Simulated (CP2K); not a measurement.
# C2H3AlO (SMILES O=[C]1[CH2][AlH]1) at GFN2-xTB

Aim: the vertical ionisation energy of C2H3AlO at GFN2-xTB, from 2 runs. 

The calculation is run with CP2K 2026.2.

6 further runs of the same task are left out: 4 that didn't finish, 2 set aside as unsound or not needed.

### 1 The molecule

C2H3AlO has 7 atoms, charge 0, and is taken as a singlet. SMILES: `O=[C]1[CH2][AlH]1`. The shape comes from GFN2-xTB, which is rough for such elements, and wasn't checked as a minimum.

Bond lengths: O1–C2 1.198 Å, C2–C3 1.542 Å, C2–Al4 1.975 Å, C3–Al4 2.037 Å, C3–H5 1.106 Å, C3–H6 1.094 Å, Al4–H7 1.574 Å. Some angles: O1–C2–C3 126.6°, O1–C2–Al4 145.5°, C3–C2–Al4 69.5°, C2–C3–Al4 65.3°, C2–Al4–C3 45.2°, C2–C3–H5 106.9°, C2–C3–H6 119.2°, Al4–C3–H5 91.9°, Al4–C3–H6 155.1°, C2–Al4–H7 152.5°.

### 2 Energy and forces at GFN2-xTB

File molecule.xyz:

```xyz
7

O     -0.665870    -1.771480     0.947790
C     -0.129140    -0.973970     0.233200
C      0.407930     0.411470     0.643560
Al    -0.379870     0.325720    -1.232810
H      1.438000     0.487420     0.247460
H      0.420980     0.685710     1.702060
H     -1.092030     0.835130    -2.541250
```

File molecule.inp:

```
&GLOBAL
 PROJECT molecule
 RUN_TYPE ENERGY_FORCE
 PRINT_LEVEL MEDIUM
&END
&FORCE_EVAL
 METHOD QUICKSTEP
 &DFT
  ! Quickstep
  &QS
   METHOD XTB
   EPS_DEFAULT 1.0E-10
   &XTB
    GFN_TYPE TBLITE
    &TBLITE
     METHOD GFN2
    &END
    CHECK_ATOMIC_CHARGES F
   &END
  &END
  &POISSON
   PERIODIC NONE
   POISSON_SOLVER ANALYTIC
  &END
  &SCF
   SCF_GUESS ATOMIC
   EPS_SCF 1.0E-07
   MAX_SCF 150
   ADDED_MOS 2
   &DIAGONALIZATION
    ALGORITHM STANDARD
   &END
   &MIXING
    METHOD DIRECT_P_MIXING
    ALPHA 0.4
   &END
   &SMEAR ON
    METHOD FERMI_DIRAC
    ELECTRONIC_TEMPERATURE [K] 300
   &END
  &END
  ! extra output
  &PRINT
   &MOMENTS
    PERIODIC F
    REFERENCE COM
    MAX_MOMENT 1
   &END
   &MO ON
    ENERGIES T
    OCCUPATION_NUMBERS T
    NDIGITS 6
    &EACH
     QS_SCF 0
    &END
    ADD_LAST NUMERIC
   &END
   &HIRSHFELD OFF
   &END
  &END
 &END
 &SUBSYS
  ! box in angstrom
  &CELL
   ABC 18.5 18.6 20.2
   PERIODIC NONE
  &END
  &TOPOLOGY
   COORD_FILE_NAME molecule.xyz
   COORD_FILE_FORMAT XYZ
   &CENTER_COORDINATES
   &END
  &END
 &END
 &PRINT
  &FORCES ON
  &END
 &END
&END
```

Launch:

```bash
$ OMP_NUM_THREADS=1 cp2k.psmp -i molecule.inp > molecule.out 2>&1
```

The log of the run:

```text
CP2K| version string:                                       CP2K version 2026.2
[...]
 GLOBAL| Method name                                                        CP2K
[...]
 GLOBAL| Run type                                                   ENERGY_FORCE
[...]
                             - Atoms:                                          7
[...]
                             - Spherical basis functions:                     24
[...]
 Number of electrons:                                                         20
[...]
  *** SCF run converged in    32 steps ***
[...]
  Fermi energy:                                                -0.31555345220170
[...]
 TB_DIPOLE| Moment [Debye]          1.18248524       2.27063572      -2.01012347
 TB_DIPOLE| Derivative [a.u.]       0.00000000       0.00000000       0.00000000
[...]
 ENERGY| Total FORCE_EVAL ( QS ) energy [hartree]            -10.830909736129673
 FORCES| Atomic forces [hartree/bohr]
 FORCES|   Atom     x               y               z               |f|
 FORCES|      1 -4.83153434E-05  1.23170609E-04 -2.23882504E-04   2.60055277E-04
 FORCES|      2  8.13483256E-05 -2.16507553E-04  2.03279253E-04   3.07921298E-04
 FORCES|      3  1.67725125E-04  1.69090208E-05 -9.75583797E-05   1.94769787E-04
 FORCES|      4  1.30332961E-04  2.49148155E-06  1.41481854E-04   1.92379841E-04
 FORCES|      5 -1.41545341E-04 -4.89651076E-05  2.87918763E-05   1.52517663E-04
 FORCES|      6 -7.15361949E-05  1.01754202E-04 -4.23299604E-05   1.31389385E-04
 FORCES|      7 -1.18009533E-04  2.11473477E-05 -9.78213947E-06   1.20287781E-04
 FORCES| Sum    -9.01107531E-17 -7.45931095E-17  1.26661919E-16
 FORCES| Total atomic force                                       1.72416129E-16
[...]
```

Wall time 0.5 s (1 thread of Arm Neoverse N1, shared host); peak memory 0.14 GiB.

### 3 The doublet cation, same level

molecule.xyz is that of step 2.

File molecule.inp:

```
&GLOBAL
  PROJECT molecule
  RUN_TYPE ENERGY_FORCE
  PRINT_LEVEL MEDIUM
&END GLOBAL

&FORCE_EVAL
  METHOD QUICKSTEP
  &DFT
    CHARGE 1
    MULTIPLICITY 2
    UKS T
    &QS
      METHOD XTB
      EPS_DEFAULT 1.0E-10
      &XTB
        GFN_TYPE TBLITE
        &TBLITE
          METHOD GFN2
        &END TBLITE
        CHECK_ATOMIC_CHARGES F
      &END XTB
    &END QS
    &POISSON
      PERIODIC NONE
      POISSON_SOLVER ANALYTIC
    &END POISSON
    &SCF
      SCF_GUESS ATOMIC
      EPS_SCF 1.0E-07
      MAX_SCF 150
      ADDED_MOS 2
      &DIAGONALIZATION
        ALGORITHM STANDARD
      &END DIAGONALIZATION
      &MIXING
        METHOD DIRECT_P_MIXING
        ALPHA 0.4
      &END MIXING
      &SMEAR ON
        METHOD FERMI_DIRAC
        ELECTRONIC_TEMPERATURE [K] 300
      &END SMEAR
    &END SCF
    &PRINT
      &MOMENTS
        PERIODIC F
        REFERENCE COM
        MAX_MOMENT 1
      &END MOMENTS
      &MO ON
        ENERGIES T
        OCCUPATION_NUMBERS T
        NDIGITS 6
        &EACH
          QS_SCF 0
        &END EACH
        ADD_LAST NUMERIC
      &END MO
      &HIRSHFELD OFF
      &END HIRSHFELD
    &END PRINT
  &END DFT
  &SUBSYS
    &CELL
      ABC 18.5 18.6 20.2
      PERIODIC NONE
    &END CELL
    &TOPOLOGY
      COORD_FILE_NAME molecule.xyz
      COORD_FILE_FORMAT XYZ
      &CENTER_COORDINATES
      &END CENTER_COORDINATES
    &END TOPOLOGY
  &END SUBSYS
  &PRINT
    &FORCES ON
    &END FORCES
  &END PRINT
&END FORCE_EVAL
```

Launch:

```bash
$ OMP_NUM_THREADS=1 cp2k.psmp -i molecule.inp > molecule.out 2>&1
```

The log of the run:

```text
CP2K| version string:                                       CP2K version 2026.2
[...]
 GLOBAL| Method name                                                        CP2K
[...]
 GLOBAL| Run type                                                   ENERGY_FORCE
[...]
                             - Atoms:                                          7
[...]
                             - Spherical basis functions:                     24
[...]
 Number of electrons:                                                         10
[...]
  *** SCF run converged in    28 steps ***
[...]
  Fermi energy:                                                -0.59318203507564
[...]
 TB_DIPOLE| Moment [Debye]          1.34141336       3.48755377      -2.34886853
 TB_DIPOLE| Derivative [a.u.]       0.00000000       0.00000000       0.00000000
[...]
 ENERGY| Total FORCE_EVAL ( QS ) energy [hartree]            -10.364709896359255
 FORCES| Atomic forces [hartree/bohr]
 FORCES|   Atom     x               y               z               |f|
 FORCES|      1  1.62240525E-02  2.26663029E-02 -4.13228380E-02   4.98453419E-02
 FORCES|      2 -9.37107730E-03 -2.49284836E-02  8.04865470E-02   8.47781259E-02
 FORCES|      3  2.39732055E-03 -1.59183157E-02 -2.51103989E-02   2.98273709E-02
 FORCES|      4 -1.06932371E-02  2.60969654E-02 -1.77193190E-02   3.33072243E-02
 FORCES|      5  3.51998732E-03  1.59452549E-03 -1.60220558E-03   4.18328638E-03
 FORCES|      6 -6.63199049E-03 -3.65933554E-03  2.46281227E-04   7.57856774E-03
 FORCES|      7  4.55494452E-03 -5.85165891E-03  5.02193330E-03   8.95596146E-03
 FORCES| Sum     1.47451495E-16 -5.63785130E-17  1.62196645E-16
 FORCES| Total atomic force                                       2.26336546E-16
[...]
```

It took 0.54 s on 1 thread of Arm Neoverse N1, shared host; peak memory 0.14 GiB.

### 4 Summary of results

At GFN2-xTB:

| quantity | value |
| --- | --- |
| singlet C2H3AlO: total energy | -10.83091 Eh |
| singlet C2H3AlO: dipole moment (from atomic charges alone) | 3.25 D |
| singlet C2H3AlO: HOMO energy | -9.40 eV |
| singlet C2H3AlO: LUMO energy | -7.78 eV |
| singlet C2H3AlO: HOMO–LUMO gap | 1.62 eV |
| singlet C2H3AlO: largest force on an atom | 0.016 eV/Å |
| doublet cation: total energy | -10.36471 Eh |
| doublet cation: HOMO energy (highest over α and β) | -16.29 eV |
| doublet cation: LUMO energy (lowest over α and β) | -15.99 eV |
| doublet cation: largest force on an atom | 4.359 eV/Å |
| vertical ionisation energy (to the doublet cation) | 12.686 eV |

The vertical ionisation energy comes to 12.69 eV (293 kcal/mol). No empirical shift is applied, and without it xTB methods put this difference several eV too high. The dipole (singlet C2H3AlO) comes from point charges on the atoms alone, without atomic dipoles, so it is partial.
